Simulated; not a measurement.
# IrRu3: one candidate of a structure search, part 3 of 3

The task: take a trial cell of IrRu3 to zero force and stress.

DFT PBE, scalar-relativistic, plane waves, PAW. Earlier steps stand in the parts before.

### 6 Changed: occupations.method fermi_dirac, occupations.width 0.2

Input file input.yaml:

```yaml
crystal:
  lattice:
    - [4.795649744, 0.0, 0.0]
    - [0.0, 4.795649744, 0.0]
    - [0.0, 0.0, 2.6584192562]
  atoms:
    - { symbol: Ru, position: [0.0, 0.5, 0.4980224671] }
    - { symbol: Ru, position: [0.5, 0.0, 0.5019775329] }
    - { symbol: Ru, position: [0.0, 0.0, 0.5] }
    - { symbol: Ir, position: [0.5, 0.5, 0.0] }
basis:
  ecutwfc: 420
kpoints:
  mp_grid: { grid: [10, 10, 16] }
hamiltonian:
  xc: pbe
scf:
  occupations: { method: fermi_dirac, width: 0.2 }
output:
  forces: true
  eigenvalues: true
  stress: true
```

The run is started by

```console
$ dft run input.yaml --threads 1 --pin off --max-ram 2560MiB --backend cpu --events-out ev --progress --plain --runs-dir out
```

What it wrote (excerpt; [...] marks lines left out):

```text
Warning: RAYON_NUM_THREADS=1 ignored (pool sized by the plan → 1); use --threads N
band count auto-derived: 41 (N_el = 65.0; filled up to band 33; 39 by the electrons, moments and atoms)
[...]
Pseudopotentials: kind: paw
Pseudopotential: Ru, paw, valence charge 16, recommended cutoff 420 eV (normal), Ru.paw
Pseudopotential: Ir, paw, valence charge 17, recommended cutoff 420 eV (normal), Ir.paw
Functional definition: PBE
[...]
Crystal: 4 atoms, lattice volume = 61.139 Å³
[...]
--- Forces (eV/Å), atoms counted from 1 ---
  atom   1  Ru     0.00000000     0.00000000     0.00194510
  atom   2  Ru    -0.00000000     0.00000000    -0.00194510
  atom   3  Ru     0.00000000     0.00000000     0.00000000
  atom   4  Ir     0.00000000     0.00000000     0.00000000
[...]
--- Stress (GPa, compression-positive) ---
        1.781522       0.000000      -0.000000
        0.000000       1.781522       0.000000
       -0.000000       0.000000       0.493563
  P = ⅓ Tr σ = 1.3522 GPa (13.522 kbar)
--- Band table (eV; the first three rows and the last of 189) ---
[...]
```

Run time: 14 s. Hardware: 1 thread of AMD EPYC 9R45 (Zen 5), shared host; peak memory 0.67 GiB.

```csv
run,ending,energy change,pressure (GPa),gap (eV),force (eV/Å),cycles,time
step 5,converged,0,0.0,0.00,0.00,-,4 min
variant,converged,+2.0 meV/atom (σ→0),1.4,0.00,0.00,6,14 s
```

Changing the smearing moves the energy by +2.0 meV/atom (σ→0 values), and the pressure goes from 0.0 to 1.4 GPa.

### 7 Outcome

The summary covers parts 1 to 3.

| quantity | value |
| --- | --- |
| symmetry at the end (tolerance 0.05 Å) | space group P4/mmm (No. 123) |
| conventional cell | a = 4.796 Å, b = 4.796 Å, c = 2.658 Å, α = 90.00°, β = 90.00°, γ = 90.00° |
| volume | 15.28 Å³/atom |
| energy over the elements | +0.77 eV/atom |
| gap on the mesh | none (metal) |

What this shows: The symmetry goes from space group P-4m2 (No. 115) to space group P4/mmm (No. 123) (read at 0.05 Å; 0.001 Å gives P-4m2 (No. 115)), at nearly the size of the first guess. The formation energy is positive, so the separate elements lie lower. No finished test with a distortion of lower symmetry is shown, so the end may be a saddle point. The runs treat Ir without spin-orbit coupling. Other magnetic orders were not searched.
